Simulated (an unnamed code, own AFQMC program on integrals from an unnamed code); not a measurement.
# GeHO (doublet): AFQMC on the coupled-cluster ladder as a fragment species, def2-TZVP, part 2 of 2

unnamed code, Gaussian basis, and an in-house AFQMC program on its integrals; all values are calculated; def2-TZVP, frozen cores. The steps go on from the part before.

**12. Phaseless AFQMC, CISD trial on UHF**

It reads the integrals that the CCSD(T) run on this determinant wrote.

Run with:

```console
$ afqmc ham --method phaseless --trial cisd --walkers 3100 --populations 20 --least-time 60 --time-step 0.005 --steps-per-block 50 --equilibration-blocks 28 --max-blocks 4000 --target-error 0.0002 --factor-cut 1e-05 --start spin_pure --seed 2128 --release-times 0.24,0.51,0.99,1.62,2.4 --release-step 0.03 --release-every 3 --taylor-order 6
```

Output:

```text
orbitals 70  electrons 6 5  factors 523 of 577
reference energy -2150.78193710 Eh
CCSD correlation -0.33532693 Eh in 17 cycles, weight of the determinant in the CISD state 0.7032
energy of the start -2151.115306 Eh
 block  time / (1/Eh)  mean weight  energy / Eh
     1     0.250  0.9995  -2151.114680
     2     0.500  0.9994  -2151.119137
     3     0.750  1.0001  -2151.121599
     4     1.000  1.0003  -2151.124864
     5     1.250  1.0002  -2151.125936
     6     1.500  0.9998  -2151.129055
     7     1.750  1.0006  -2151.130536
     8     2.000  1.0003  -2151.130659
     9     2.250  0.9997  -2151.130318
    10     2.500  0.9995  -2151.131238
    13     3.250  0.9995  -2151.131068
    17     4.250  0.9999  -2151.132513
    21     5.250  0.9999  -2151.134996
    25     6.250  0.9996  -2151.134062
    29     7.250  1.0000  -2151.131848
    33     8.250  0.9998  -2151.132413
    37     9.250  1.0001  -2151.132693
    41    10.250  1.0004  -2151.133144
    45    11.250  0.9997  -2151.133302
    49    12.250  0.9999  -2151.135174
    53    13.250  1.0003  -2151.133872
    57    14.250  0.9997  -2151.134112
    61    15.250  1.0000  -2151.133938
    65    16.250  1.0006  -2151.132996
    69    17.250  1.0003  -2151.132961
    73    18.250  1.0008  -2151.133631
    77    19.250  0.9997  -2151.137628
    81    20.250  0.9996  -2151.135132
    85    21.250  1.0005  -2151.134198
    89    22.250  1.0000  -2151.134776
    93    23.250  0.9995  -2151.135822
    97    24.250  0.9997  -2151.136001
   101    25.250  1.0003  -2151.134955
   105    26.250  1.0001  -2151.134961
   109    27.250  1.0003  -2151.133633
   113    28.250  1.0002  -2151.133980
   117    29.250  1.0001  -2151.134675
   121    30.250  1.0004  -2151.136744
   125    31.250  0.9995  -2151.133574
   129    32.250  1.0001  -2151.133806
   133    33.250  1.0002  -2151.137725
   137    34.250  1.0004  -2151.133325
   141    35.250  1.0001  -2151.133114
   145    36.250  0.9993  -2151.130751
   149    37.250  0.9995  -2151.136697
   153    38.250  0.9999  -2151.135204
   157    39.250  1.0005  -2151.131454
   161    40.250  1.0000  -2151.137192
   165    41.250  0.9999  -2151.135833
   169    42.250  0.9998  -2151.134675
   173    43.250  0.9999  -2151.138136
   177    44.250  1.0006  -2151.137976
   181    45.250  0.9992  -2151.136320
   185    46.250  0.9995  -2151.138207
   189    47.250  1.0003  -2151.135345
   193    48.250  0.9999  -2151.139799
   197    49.250  0.9998  -2151.134410
error from the spread of 20 populations
released: time / (1/Eh)  energy / Eh  error  mean overlap
  0.24  -2151.135873  0.000433  0.9989
  0.51  -2151.135928  0.000184  0.9962
  0.99  -2151.136175  0.000174  0.9892
  1.62  -2151.139570  0.003219  0.9824
  2.40  -2151.137099  0.000331  0.9786
energy -2151.134975 +/- 0.000232 Eh
```

Hardware: 1 × NVIDIA H100 80GB HBM3 with 2 threads of AMD EPYC 7R13 (Zen 3), shared host.

Energy -58535.3647 ± 0.0063 eV. Caveats: constraint bias not in the error.

**13. Phaseless AFQMC, single-determinant trial on UHF**

It reads the integrals that the CCSD(T) run on this determinant wrote.

Run with:

```console
$ afqmc ham --method phaseless --trial hf --walkers 3100 --populations 20 --least-time 40 --time-step 0.005 --steps-per-block 20 --equilibration-blocks 112 --max-blocks 4000 --target-error 0.001 --factor-cut 1e-05 --start spin_pure --seed 5830 --taylor-order 6
```

Output:

```text
orbitals 70  electrons 6 5  factors 523 of 577
reference energy -2150.78193710 Eh
CCSD correlation -0.33532693 Eh in 17 cycles, weight of the determinant in the CISD state 0.7032
energy of the start -2150.783113 Eh
 block  time / (1/Eh)  mean weight  energy / Eh
     1     0.100  1.0022  -2150.886052
     2     0.200  1.0027  -2150.948466
     3     0.300  1.0018  -2150.985690
     4     0.400  1.0021  -2151.012575
     5     0.500  1.0014  -2151.027401
     6     0.600  1.0016  -2151.042961
     7     0.700  1.0010  -2151.052724
     8     0.800  1.0005  -2151.061474
     9     0.900  1.0003  -2151.069243
    10     1.000  1.0000  -2151.076216
    13     1.300  1.0006  -2151.093006
    17     1.700  1.0000  -2151.099721
    21     2.100  1.0001  -2151.106498
    25     2.500  1.0000  -2151.109337
    29     2.900  1.0002  -2151.108646
    33     3.300  0.9997  -2151.107848
    37     3.700  1.0002  -2151.115813
    41     4.100  1.0006  -2151.113348
    45     4.500  1.0001  -2151.118418
    49     4.900  1.0004  -2151.121685
    53     5.300  1.0000  -2151.124118
    57     5.700  1.0005  -2151.125103
    61     6.100  1.0001  -2151.127745
    65     6.500  0.9999  -2151.127462
    69     6.900  1.0000  -2151.117848
    73     7.300  1.0001  -2151.118575
    77     7.700  0.9998  -2151.126684
    81     8.100  0.9993  -2151.120200
    85     8.500  1.0000  -2151.124863
    89     8.900  0.9999  -2151.120992
    93     9.300  0.9999  -2151.124835
    97     9.700  0.9999  -2151.124309
   101    10.100  1.0002  -2151.130584
   105    10.500  0.9998  -2151.126445
   109    10.900  1.0002  -2151.130505
   113    11.300  0.9999  -2151.132324
   117    11.700  1.0004  -2151.134451
   121    12.100  1.0001  -2151.127996
   125    12.500  0.9996  -2151.129766
   129    12.900  1.0006  -2151.135512
   133    13.300  0.9997  -2151.136522
   137    13.700  1.0008  -2151.140307
   141    14.100  0.9999  -2151.134786
   145    14.500  0.9998  -2151.133188
   149    14.900  0.9993  -2151.122504
   153    15.300  1.0000  -2151.133526
   157    15.700  1.0001  -2151.136296
   161    16.100  0.9986  -2151.118873
   165    16.500  1.0008  -2151.128208
   169    16.900  0.9998  -2151.124715
   173    17.300  1.0008  -2151.133246
   177    17.700  0.9995  -2151.119137
   181    18.100  1.0000  -2151.133367
   185    18.500  0.9991  -2151.132584
   189    18.900  0.9999  -2151.142705
error from the spread of 20 populations
energy -2151.131463 +/- 0.000902 Eh
```

Energy -58535.2691 ± 0.0245 eV. Caveats: constraint bias not in the error.

**14. Free-projection AFQMC, CISD trial on UHF**

It reads the integrals that the CCSD(T) run on this determinant wrote.

Run with:

```console
$ afqmc ham --method free --trial cisd --walkers 3100 --time-step 0.03 --max-blocks 4000 --target-error 0.0004 --factor-cut 1e-05 --seed 6614 --times 0,0.21,0.42,0.81,1.2,1.8,2.4,3 --taylor-order 8
```

Output:

```text
orbitals 70  electrons 6 5  factors 523 of 577
reference energy -2150.78193710 Eh
CCSD correlation -0.33532693 Eh in 17 cycles, weight of the determinant in the CISD state 0.7032
repeat  energy at the last time / Eh  error
    10  -2151.138103  0.001005
    20  -2151.136940  0.000737
    30  -2151.136475  0.000594
time / (1/Eh)  energy / Eh  error  mean overlap
  0.00  -2151.117440  0.000126  1.4221
  0.21  -2151.126881  0.000140  1.4195
  0.42  -2151.130192  0.000145  1.4209
  0.81  -2151.133283  0.000166  1.4202
  1.20  -2151.134599  0.000244  1.4238
  1.80  -2151.135926  0.000288  1.4231
  2.40  -2151.135823  0.000352  1.4279
  3.00  -2151.136189  0.000492  1.4538
energy -2151.136189 +/- 0.000492 Eh
```

Energy -58535.3977 ± 0.0134 eV. Caveats: remainder of the start not in the error.

**15. All levels side by side**

On the UHF determinant, counted from CCSDT(Q) (a yardstick, not exact):

| level | energy (eV) | from CCSDT(Q) (kJ/mol) | statistical error (kJ/mol) |
| --- | --- | --- | --- |
| HF | -58525.7580 | +936.5 |  |
| MP2 | -58533.7726 | +163.2 |  |
| CCSD | -58534.8827 | +56.1 |  |
| CCSD(T) | -58535.3089 | +15.0 |  |
| CCSDT(Q) | -58535.4646 | 0.0 |  |
| Phaseless AFQMC, CISD trial, step 0.005, 3100 walkers | -58535.3647 | +9.6 | 0.6 |
| Phaseless AFQMC, single-determinant trial, step 0.005, 3100 walkers | -58535.2691 | +18.9 | 2.4 |
| Free-projection AFQMC, CISD trial, step 0.03, 3100 walkers | -58535.3977 | +6.4 | 1.3 |

The functionals' totals stand on their own zeros and serve differences with other points: PBE -58570.182 eV; r2SCAN -58579.432 eV; PBE0 -58571.199 eV; B3LYP -58581.975 eV; wB97M-V -58576.779 eV; B2PLYP -58568.144 eV.

**16. Summary of results**

This closing draws on all 2 parts.

```
                                                      quantity               value
                                  CCSD(T) on UHF from CCSDT(Q)        +15.0 kJ/mol
              Phaseless AFQMC, CISD trial on UHF from CCSDT(Q)   +9.6 ± 0.6 kJ/mol
Phaseless AFQMC, single-determinant trial on UHF from CCSDT(Q)  +18.9 ± 2.4 kJ/mol
        Free-projection AFQMC, CISD trial on UHF from CCSDT(Q)   +6.4 ± 1.3 kJ/mol
```

On UHF the phaseless walk with the CISD trial lies +9.6 kJ/mol from CCSDT(Q), 16 times its error bar. A single-determinant trial moves the result by +9.2 kJ/mol. Free projection has no constraint; at the last time it gives +6.4 ± 1.3 kJ/mol, and from a start that isn't spin pure other spins can mix in. Error bars are statistical and leave out the constraint, the time step and what remains of the start.
